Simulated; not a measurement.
Write a Python script for the program through its Python package that makes a single point from an input written key by key of F2HOSn, SMILES [OH][Sn]([F])[F]. Use: MP2, def2-SVP basis, multiplicity 2.

```yaml
atoms:
  - { symbol: O, position_ang: [-0.3641, 1.2529, -0.4360] }
  - { symbol: Sn, position_ang: [-0.1931, -0.4475, 0.4673] }
  - { symbol: F, position_ang: [1.6310, -1.0113, 0.3210] }
  - { symbol: F, position_ang: [-1.2611, -1.7586, -0.3762] }
  - { symbol: H, position_ang: [0.2372, 1.8908, -0.0175] }
```

`deck.py`:
```python
"""F2HOSn through the session interface."""

import dft as az
import numpy as np

deck = {
    "crystal": {
        "periodic": [False, False, False],
        "atoms": [
            {"symbol": "O", "position_ang": [-0.3641, 1.2529, -0.436]},
            {"symbol": "Sn", "position_ang": [-0.1931, -0.4475, 0.4673]},
            {"symbol": "F", "position_ang": [1.631, -1.0113, 0.321]},
            {"symbol": "F", "position_ang": [-1.2611, -1.7586, -0.3762]},
            {"symbol": "H", "position_ang": [0.2372, 1.8908, -0.0175]},
        ],
    },
    "magnetization": {"spin_polarized": True, "initial_magnetization": 1},
    "basis": {"gaussian": {"orbitals": "def2-SVP", "nuclear_model": "gaussian"}},
    "correlation": {"method": "mp2"},
    "output": {"forces": True},
}
session = az.Session.from_dict(deck)
summary = session.plan(threads=1).execute().report

print(f"E = {summary['free_energy_ev']:.6f} eV = {summary['free_energy_ev'] / 27.211386246:.7f} Ha")
print("converged:", summary["converged"], " doubts:", summary["published_state_doubts"] or "none")
symbols = ["O", "Sn", "F", "F", "H"]
print("correlation energy", round(summary["free_energy_ev"] - summary["reference_energy_ev"], 5), "eV")
cluster = summary["correlation"].get("coupled_cluster")
if cluster:
    print("cycles", cluster["cycles"], " T1 diagnostic", round(cluster["t1_diagnostic"], 4), " largest double", round(cluster["largest_double"], 4))

print("forces (eV/A)")
for symbol, f in zip(symbols, summary["forces_ev_ang"]):
    print(f"  {symbol:2s} {f[0]:9.4f} {f[1]:9.4f} {f[2]:9.4f}")
charges = summary["charge_distribution"]
print("dipole moment", round(4.803205 * float(np.linalg.norm(charges["dipole_moment_e_ang"])), 3), "D")
print("Mulliken:", [(s, round(q, 3)) for s, q in zip(symbols, charges["mulliken_charges_e"])])
```

`python deck.py` gives:
```text
E = -13282.885591 eV = -488.1370420 Ha
converged: True  doubts: none
correlation energy -17.88386 eV
forces (eV/A)
  O     0.0228    0.9459   -0.4939
  Sn    0.0789    0.0005    1.6015
  F     0.6025   -0.2382   -0.1876
  F    -0.5892   -0.7365   -0.7326
  H    -0.1150    0.0283   -0.1875
dipole moment 3.344 D
Mulliken: [('O', -0.516), ('Sn', 1.242), ('F', -0.475), ('F', -0.466), ('H', 0.216)]
```

Caveats:
- These settings explore the input space; basis and method may be short of convergence.
- The geometry is a force-field or estimated start, not a minimum of this method, and the basis set is short of its limit.
- def2 sets replace the cores of elements past krypton by effective core potentials.
- The species is open-shell (spin multiplicity 2).
- The whole script took 3 s on 1 thread of Arm Neoverse V2 (shared host), peak memory 0.23 GiB.

(Lines on the test bed's own set-up are left out of the output.)
